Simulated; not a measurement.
# CsLiCr2Te2S3 (P1): notebook

The runs below take CsLiCr2Te2S3 through relaxation of cell and atoms, with PBE.

Program: an electronic-structure code. These are calculated values, not measurements. Logs are shortened: lines on timing, memory, paths and dates and some standing lists are left out, and cuts for length are marked.

## (1) The crystal as given

The typed cell holds 18 atoms: a = 3.675 Å, b = 6.258 Å, c = 18.879 Å, α = 89.93°, β = 89.72°, γ = 90.00°.

The cell was built by a generator and needn't be a form met in nature.

## (2) Relaxation of cell and atoms, PBE, collinear spin, ferromagnetic start, target pressure 10 GPa, at which the enthalpy is minimised

Input file input.yaml:

```yaml
crystal:
  lattice:
    - [3.67471, -0.00018, -0.00146]
    - [0.00068, 6.25849, 0.00267]
    - [0.0997, 0.01509, 18.87835]
  atoms:
    - { symbol: Cs, position: [0.00702, 0.99658, 0.60964] }
    - { symbol: Cs, position: [0.50622, 0.49563, 0.63737] }
    - { symbol: Li, position: [0.49757, 0.8329, 0.98554] }
    - { symbol: Li, position: [0.9976, 0.33501, 0.98513] }
    - { symbol: Cr, position: [0.9939, 0.00068, 0.13453], spin: 3.0 }
    - { symbol: Cr, position: [0.49393, 0.50024, 0.13461], spin: 3.0 }
    - { symbol: Cr, position: [0.00147, 0.6694, 0.83098], spin: 3.0 }
    - { symbol: Cr, position: [0.5014, 0.16737, 0.8334], spin: 3.0 }
    - { symbol: Te, position: [0.01027, 0.59621, 0.46271] }
    - { symbol: Te, position: [0.51068, 0.22697, 0.45459] }
    - { symbol: Te, position: [0.49158, 0.83669, 0.22777] }
    - { symbol: Te, position: [0.99165, 0.33648, 0.22784] }
    - { symbol: S, position: [0.99971, 0.99979, 0.90043] }
    - { symbol: S, position: [0.49974, 0.50461, 0.89926] }
    - { symbol: S, position: [0.99553, 0.66614, 0.07188] }
    - { symbol: S, position: [0.49551, 0.16656, 0.0716] }
    - { symbol: S, position: [0.50316, 0.84068, 0.76492] }
    - { symbol: S, position: [0.00305, 0.32804, 0.76778] }
hamiltonian:
  xc: pbe
  pseudopotentials: { kind: paw }
magnetization:
  spin_polarized: true
kpoints:
  mp_grid: { grid: [5, 3, 1] }
scf:
  occupations: { method: fermi_dirac, width: 0.05 }
output:
  forces: true
  stress: true
  eigenvalues: true
  write_density: true
  write_potential: true
  elf: true
  volumetric_format: npy
relax:
  f_tol: 0.01
  max_steps: 40
  cell: { stress_tol: 0.05, p_target: 10.0 }
```

Potentials or basis: built-in PAW.

Command:

```sh
$ dft run input.yaml --threads 8 --pin off --max-ram 20480MiB --backend cpu --events-out ev --progress --plain --runs-dir out
```

What it wrote:

```text
Warning: RAYON_NUM_THREADS=8 ignored (pool sized by the plan → 8); use --threads N
Engine: dft, x86_64-unknown-linux-gnu
Pseudopotentials: kind: paw
Pseudopotential: Cs, paw, valence charge 9, recommended cutoff 420 eV (normal), Cs.paw
Pseudopotential: Li, paw, valence charge 3, recommended cutoff 420 eV (normal), Li.paw
Pseudopotential: Cr, paw, valence charge 14, recommended cutoff 420 eV (normal), Cr.paw
Pseudopotential: Te, paw, valence charge 16, recommended cutoff 420 eV (normal), Te.paw
Pseudopotential: S, paw, valence charge 6, recommended cutoff 420 eV (normal), S.paw
Functional definition: PBE
  parameter kappa = 0.804
  parameter beta = 0.06672455060314922
  exchange = pbe_x(kappa = kappa, mu = beta*pi^2/3)
  correlation = pbe_c(beta = beta)
Crystal: 18 atoms, lattice volume = 434.168 Å³
Basis set: ecut = 420 eV, 8461 PW (Γ), exchange–correlation on 50×90×256 points (8 copies of the dense FFT grid, shifted against one another)
Bands: 116, of which v1, the nominal top of the filled ones, is band 90 counted from 1 (89 counted from 0)
Symmetry: 1 space group operations
Space group: P1 (ITA 1), of the structure as read, at distance tolerance 7.6e-5 Å
Magnetic group: BNS 1.1 (UNI 1), of the structure as read, at distance tolerance 7.6e-5 Å
k-points: 8 of 15 (time reversal used)
Non-local potential: Cs, projectors of the file, l = 0: 3, l = 1: 2, l = 2: 2, l = 3: 2
Non-local potential: Li, projectors of the file, l = 0: 3, l = 1: 2, l = 2: 1
Non-local potential: Cr, projectors of the file, l = 0: 3, l = 1: 2, l = 2: 3, l = 3: 1
Non-local potential: Te, projectors of the file, l = 0: 2, l = 1: 2, l = 2: 2, l = 3: 2
Non-local potential: S, projectors of the file, l = 0: 2, l = 1: 2, l = 2: 2
PAW form: soft (Blöchl's): semilocal exchange-correlation on the pseudo side does not see the compensation charge
PAW one-centre angular grid: Cs, 194 points (default); XC on 64 Gauss nodes
PAW one-centre angular grid: Li, 110 points (default); XC on 64 Gauss nodes
PAW one-centre angular grid: Cr, 590 points (default); XC on 64 Gauss nodes
[... 555 lines left out ...]
  E_ewald      = -12778.600409
  E_smearing   = -0.036212  (= −TS)
  E_closure    = 0.000000  (closes the sum)
  Σ components = -58604.313418   (vs F -58604.313418, Δ=0.00e0)
--- Forces (eV/Å), atoms counted from 1 ---
  atom   1  Cs     0.00081285    -0.00252167    -0.00406113
  atom   2  Cs    -0.00163321    -0.00304397    -0.00345778
  atom   3  Li     0.00093826     0.00233806     0.00063289
  atom   4  Li    -0.00051964     0.00156856    -0.00013657
  atom   5  Cr     0.00621852    -0.00150326    -0.00089971
  atom   6  Cr    -0.00600777    -0.00262177    -0.00066318
[... 10 lines left out ...]
  atom  17  S     -0.00204027     0.00096397     0.00100927
  atom  18  S      0.00318434     0.00008793    -0.00097570
  max |Σ_I F_I| component: 2.33e-6 eV/Å
--- Stress (GPa, compression-positive) ---
        9.984938       0.002214      -0.000327
        0.002214      10.029578       0.006442
       -0.000327       0.006442      10.009007
  P = ⅓ Tr σ = 10.0078 GPa (100.078 kbar)
--- Band table (eV; the first three rows and the last of 16) ---
  k-point 0 ↑: bands = ["-62.0791", "-62.0766", "-61.6456", "-61.6432", "-35.0837", "-35.0799", "-33.4600", "-33.4597", "-33.4542", "-33.4322", "-33.4238", "-33.4228", "-33.0620", "-33.0373", "-33.0183", "-33.0175", "-33.0126", "-33.0098", "-25.9600", "-25.9122", "-25.9080", "-25.8959", "-25.7966", "-25.7706", "-25.7125", "-25.7112", "-25.7107", "-25.7027", "-25.7024", "-25.6902", "-25.6847", "-25.6743", "-25.6510", "-25.6443", "-25.6424", "-25.6421", "-25.6299", "-25.6143", "-12.6979", "-11.8455", "-3.8042", "-3.3896", "-2.3492", "-2.2659", "-2.2168", "-1.9190", "-1.8855", "-1.2000", "-1.0324", "0.4063", "0.9414", "0.9735", "1.3719", "1.7782", "2.6555", "2.7585", "4.4168", "4.6245", "4.8862", "5.2601", "5.5479", "5.7549", "5.8439", "6.6156", "6.8136", "6.8186", "7.0038", "7.2394", "7.3009", "7.3183", "7.3964", "7.4789", "7.8913", "8.1792", "8.4658", "8.8134", "9.0577", "9.1530", "9.1569", "9.4819", "9.5109", "9.5222", "9.6795", "9.7220", "9.7435", "9.8721", "9.9212", "9.9410", "9.9808", "10.1360", "10.2743", "10.4311", "10.7449", "11.4562", "11.6415", "11.6591", "12.2751", "12.3907", "12.5388", "12.6323", "12.6779", "12.8402", "12.8722", "12.8724", "13.2793", "13.9090", "14.1085", "14.3366", "14.6099", "15.1940", "15.2493", "15.4058", "15.4127", "15.5837", "15.7983", "15.9989"]
[... 3 lines left out ...]
--- Relaxed structure (24 steps of the walk, 22 accepted, 1 SCFs on fresh bases) ---
  F+E_penalty+E_count = -58604.31341793 eV   max|allowed force component| = 7.090e-3 eV/Å   (the final SCF, on the basis selected at the relaxed cell)
  cell:  # Å, volume = 350.8145 Å³
    - [3.4510065932955496, -0.00030302430535877233, -0.009567918230539787]
    - [0.0003766908444907645, 5.968143951461632, -0.07856154453770253]
    - [0.051232713339730375, -0.22985356934538895, 17.035932939613144]
  atoms:
    - { symbol: Cs, position: [0.0337920459537637, 0.9741750020401665, 0.608408257639083] }
    - { symbol: Cs, position: [0.46757448809430885, 0.4741825508416886, 0.6086393755409185] }
    - { symbol: Li, position: [0.5014014336534142, 0.8370317874141946, 0.9905272208216518] }
    - { symbol: Li, position: [0.9985451714281153, 0.3370316221452574, 0.9905435841367427] }
    - { symbol: Cr, position: [0.9939276985718889, 0.01563481446976999, 0.14770158404003172] }
    - { symbol: Cr, position: [0.5056936780354245, 0.5157614342070536, 0.14769838584493097] }
    - { symbol: Cr, position: [0.0028138250851119026, 0.65784754061684, 0.8287754635536871] }
    - { symbol: Cr, position: [0.4975708886791905, 0.1578266087675827, 0.8288043084763047] }
    - { symbol: Te, position: [-0.1483907726426781, 0.6652366174202059, 0.4339055473280652] }
    - { symbol: Te, position: [0.6471160147303521, 0.16543442356381755, 0.4339203181789196] }
    - { symbol: Te, position: [0.4884264356942707, 0.8573406493385956, 0.25249054100409063] }
    - { symbol: Te, position: [1.0109570063958502, 0.3573478274266574, 0.25247426232892267] }
    - { symbol: S, position: [0.9985577769273414, 0.9968668261774984, 0.9055924186003691] }
    - { symbol: S, position: [0.501670016590457, 0.4968987713002007, 0.905578314080495] }
    - { symbol: S, position: [1.004839938415052, 0.6769408691832967, 0.0774662177423388] }
    - { symbol: S, position: [0.49495056605991833, 0.17696768504200766, 0.0775150527076804] }
    - { symbol: S, position: [0.5078254667625622, 0.8187913275444945, 0.7549521710913784] }
    - { symbol: S, position: [-0.007281678434342534, 0.3186636425006741, 0.7549869768843913] }
```

Run time: 5.5 min. Hardware: 8 threads of Intel Xeon 6975P-C (Granite Rapids), shared host; peak memory 2.6 GiB.

Results:

| Item | Value |
| --- | --- |
| Free energy | -58604.3134 eV |
| Relaxed volume | 19.49 Å³/atom |
| Relaxed cell | a = 3.451 Å, b = 5.969 Å, c = 17.038 Å, α = 91.53°, β = 89.99°, γ = 90.00° |
| Space group after relaxing (to 0.05 Å) | Pc (No. 7) |
| Energy change on relaxing (the enthalpy is what falls) | +86.8 meV/atom |
| Ionic steps | 23 |
| Pressure after relaxing | 10.0 GPa |
| Largest force after relaxing | 0.009 eV/Å |
| Band gap on the k mesh | none (metal or under the smearing width) |
| Net moment | 11.18 μB per cell |
| Absolute moment | 12.54 μB per cell |
| Site moments | Cs +0.00; Li -0.00; Cr +2.38, +2.60; Te +0.03, -0.10; S -0.01, -0.03, -0.02 μB |

Forces on the atoms (eV/Å):
```
Cs   0.001 -0.003 -0.004
Cs  -0.002 -0.003 -0.003
Li   0.001  0.002  0.001
Li  -0.001  0.002  0.000
Cr   0.006 -0.002 -0.001
Cr  -0.006 -0.003 -0.001
Cr   0.002 -0.001  0.000
Cr  -0.002  0.000  0.000
Te   0.001  0.005  0.007
Te  -0.001  0.002  0.005
Te  -0.002  0.003  0.000
Te   0.002  0.002 -0.001
S   -0.001 -0.003  0.002
S    0.000 -0.002  0.002
S   -0.001  0.000 -0.002
S    0.001 -0.001 -0.003
S   -0.002  0.001  0.001
S    0.003  0.000 -0.001
```

Step by step:
```
step  energy change (eV)  largest force (eV/Å)  volume (Å³)
   1              0.0000                0.1413       434.17
   2              1.0113                0.8795       381.04
   3              1.6670                0.3973       360.13
   4              1.7344                0.2812       354.20
   5              1.9373                0.3862       349.46
   6              1.8694                0.0778       348.37
   7              1.8790                0.0906       347.98
   8              1.9242                0.0498       347.16
   9              1.8651                0.0120       348.09
  10              1.8821                0.0064       347.82
  11              1.8788                0.0046       347.87
  12              1.8781                0.0062       347.88
  13              1.8778                0.0084       347.88
  14              1.8773                0.0112       347.89
  15              1.8767                0.0150       347.90
  16              1.8753                0.0264       347.91
  17              1.8704                0.0343       347.93
  18              1.8241                0.2612       348.09
  19              1.6645                0.1268       349.57
  20              1.4916                0.1697       352.15
  21              1.5321                0.0371       351.15
  22              1.5518                0.0087       350.81
  23              1.5623                0.0087       350.81
```

Final structure:
```
CELL_PARAMETERS angstrom
3.45101 -0.00030 -0.00957
0.00038 5.96814 -0.07856
0.05123 -0.22985 17.03593
ATOMIC_POSITIONS crystal
Cs 0.03379 0.97418 0.60841
Cs 0.46757 0.47418 0.60864
Li 0.50140 0.83703 0.99053
Li 0.99855 0.33703 0.99054
Cr 0.99393 0.01563 0.14770
Cr 0.50569 0.51576 0.14770
Cr 0.00281 0.65785 0.82878
Cr 0.49757 0.15783 0.82880
Te 0.85161 0.66524 0.43391
Te 0.64712 0.16543 0.43392
Te 0.48843 0.85734 0.25249
Te 0.01096 0.35735 0.25247
S 0.99856 0.99687 0.90559
S 0.50167 0.49690 0.90558
S 0.00484 0.67694 0.07747
S 0.49495 0.17697 0.07752
S 0.50783 0.81879 0.75495
S 0.99272 0.31866 0.75499
```

Levels at points of the mesh, in eV from the Fermi level:
Spin up:
| k point | band 93 | band 94 | band 95 | band 96 | band 97 | band 98 | band 99 | band 100 |
| --- | --- | --- | --- | --- | --- | --- | --- | --- |
| (0.00, 0.00, 0.00) | -0.30 | 0.41 | 0.60 | 0.62 | 1.23 | 1.35 | 1.50 | 1.59 |
Spin down:
```tsv
k point	band 83	band 84	band 85	band 86	band 87	band 88
(0.00, 0.00, 0.00)	0.41	0.64	0.72	0.74	0.77	0.79
```

Caveat: the volume moved by over 15 %; the magnetic or orbital state may not be the lowest; the plane-wave basis is chosen anew once the cell has moved, so the energies of steps on either side of that aren't comparable; only a ferromagnetic start was run, and an antiferromagnetic order may lie lower in energy. The run has no spin-orbit coupling, so splittings on Cs, Te are missing.

## (3) Relaxation of cell and atoms, PBE, collinear spin, ferromagnetic start, target pressure 20 GPa, at which the enthalpy is minimised

Changes to input.yaml since step 2:

```diff
@@ -44,2 +44,2 @@
   max_steps: 40
-  cell: { stress_tol: 0.05, p_target: 10.0 }
+  cell: { stress_tol: 0.05, p_target: 20.0 }
```

Potentials or basis: built-in PAW.

Command:

```sh
$ dft run input.yaml --threads 8 --pin off --max-ram 20480MiB --backend cpu --events-out ev --progress --plain --runs-dir out
```

Run time: 5.4 min. Hardware: 8 threads of Intel Xeon 6975P-C (Granite Rapids), shared host; peak memory 2.6 GiB.

The run converged. Its results:

| Property | Result |
| --- | --- |
| Free energy | -58600.3351 eV |
| Relaxed volume | 17.15 Å³/atom |
| Relaxed cell | a = 3.337 Å, b = 5.782 Å, c = 16.000 Å, α = 89.33°, β = 90.00°, γ = 90.00° |
| Space group after relaxing (to 0.05 Å) | Pm (No. 6) |
| Energy change on relaxing (the enthalpy is what falls) | +307.8 meV/atom |
| Ionic steps | 27 |
| Pressure after relaxing | 20.0 GPa |
| Largest force after relaxing | 0.004 eV/Å |
| Band gap on the k mesh | none (metal or under the smearing width) |
| Net moment | 8.00 μB per cell |
| Absolute moment | 8.83 μB per cell |
| Site moments | Cs -0.00; Li -0.00; Cr +0.76, +1.28, +2.47, +2.48; Te -0.00, +0.01, -0.04, -0.03; S +0.01, -0.02, -0.01, -0.00 μB |

Forces in eV/Å, atoms in the order of the input:
```
Cs   0.001  0.000  0.001
Cs   0.000  0.000  0.000
Li   0.000  0.000 -0.001
Li   0.000  0.000 -0.002
Cr   0.000 -0.002 -0.002
Cr   0.000  0.001 -0.002
Cr   0.000 -0.001 -0.001
Cr   0.000  0.001  0.000
Te   0.000  0.001 -0.001
Te   0.000  0.001  0.000
Te   0.001  0.000  0.003
Te   0.000  0.000  0.004
S    0.000  0.000  0.001
S    0.000  0.000  0.002
S    0.000  0.001  0.001
S    0.000 -0.001 -0.002
S    0.000  0.000 -0.002
S    0.000  0.000  0.000
```

The path:
| step | energy change (eV) | largest force (eV/Å) | volume (Å³) |
| --- | --- | --- | --- |
| 1 | 0.0000 | 0.1413 | 434.17 |
| 2 | 1.3254 | 1.2500 | 377.29 |
| 3 | 3.9485 | 1.1321 | 334.76 |
| 4 | 4.6738 | 0.9648 | 322.55 |
| 5 | 5.1086 | 0.9654 | 314.94 |
| 6 | 5.3153 | 0.3267 | 311.58 |
| 7 | 5.0803 | 0.1458 | 313.15 |
| 8 | 5.0033 | 0.0994 | 313.67 |
| 9 | 5.0403 | 0.0514 | 313.33 |
| 10 | 5.0489 | 0.0347 | 313.25 |
| 11 | 5.1136 | 0.1398 | 312.72 |
| 12 | 5.1479 | 0.2827 | 312.42 |
| 13 | 5.2000 | 0.3288 | 311.97 |
| 14 | 5.2691 | 0.1427 | 311.36 |
| 15 | 5.2504 | 0.1118 | 311.47 |
| 16 | 5.4045 | 0.2630 | 310.11 |
| 17 | 5.3809 | 0.2497 | 310.25 |
| 18 | 5.5993 | 0.3620 | 308.43 |
| 19 | 5.4979 | 0.1252 | 309.13 |
| 20 | 5.4890 | 0.2121 | 309.16 |
| 21 | 5.5504 | 0.1821 | 308.60 |
| 22 | 5.5328 | 0.0613 | 308.68 |
| 23 | 5.5483 | 0.0270 | 308.55 |
| 24 | 5.5165 | 0.0142 | 308.80 |
| 25 | 5.5255 | 0.0134 | 308.73 |
| 26 | 5.5242 | 0.0038 | 308.74 |
| 27 | 5.5407 | 0.0045 | 308.74 |

Final structure:
```xyz
18
Lattice="3.3373 -0.0002 -0.0097 0.0006 5.7821 0.0311 0.0468 0.1010 16.0000" Properties=species:S:1:pos:R:3 pbc="T T T"
Cs    0.0287    5.8872    9.6780
Cs    1.6969    3.0056    9.5290
Li    1.7159    4.7661   15.9670
Li    3.3843    2.1855   15.9579
Cr    3.3445    0.2869    2.4457
Cr    1.6763    2.5929    2.5304
Cr    0.0392    3.9530   13.2671
Cr    1.7075    1.0428   13.2282
Te    0.0201    4.0236    6.7170
Te    1.6887    0.9852    6.8176
Te    1.6807    4.7598    4.0137
Te    3.3501    1.9009    4.3167
S     3.3806    5.8723   14.5853
S     1.7115    2.9614   14.5447
S     3.3422    3.8761    1.5179
S     1.6720    0.9016    1.1070
S     1.7043    4.8977   12.0032
S     0.0353    2.0398   11.9766
```

Levels at points of the mesh, in eV from the Fermi level:
Spin up:
```
           k point  band 91  band 92  band 93  band 94  band 95  band 96  band 97  band 98
(0.00, 0.00, 0.00)    -0.12    -0.11     0.17     0.44     0.53     1.06     1.22     1.67
```
Spin down:
| k point | band 84 | band 85 | band 86 | band 87 | band 88 | band 89 |
| --- | --- | --- | --- | --- | --- | --- |
| (0.00, 0.00, 0.00) | -0.05 | 0.18 | 0.46 | 0.46 | 0.62 | 0.74 |

Caveat: the volume moved by over 15 %; the magnetic or orbital state may not be the lowest; the plane-wave basis is chosen anew once the cell has moved, so the energies of steps on either side of that aren't comparable; only a ferromagnetic start was run, and an antiferromagnetic order may lie lower in energy.
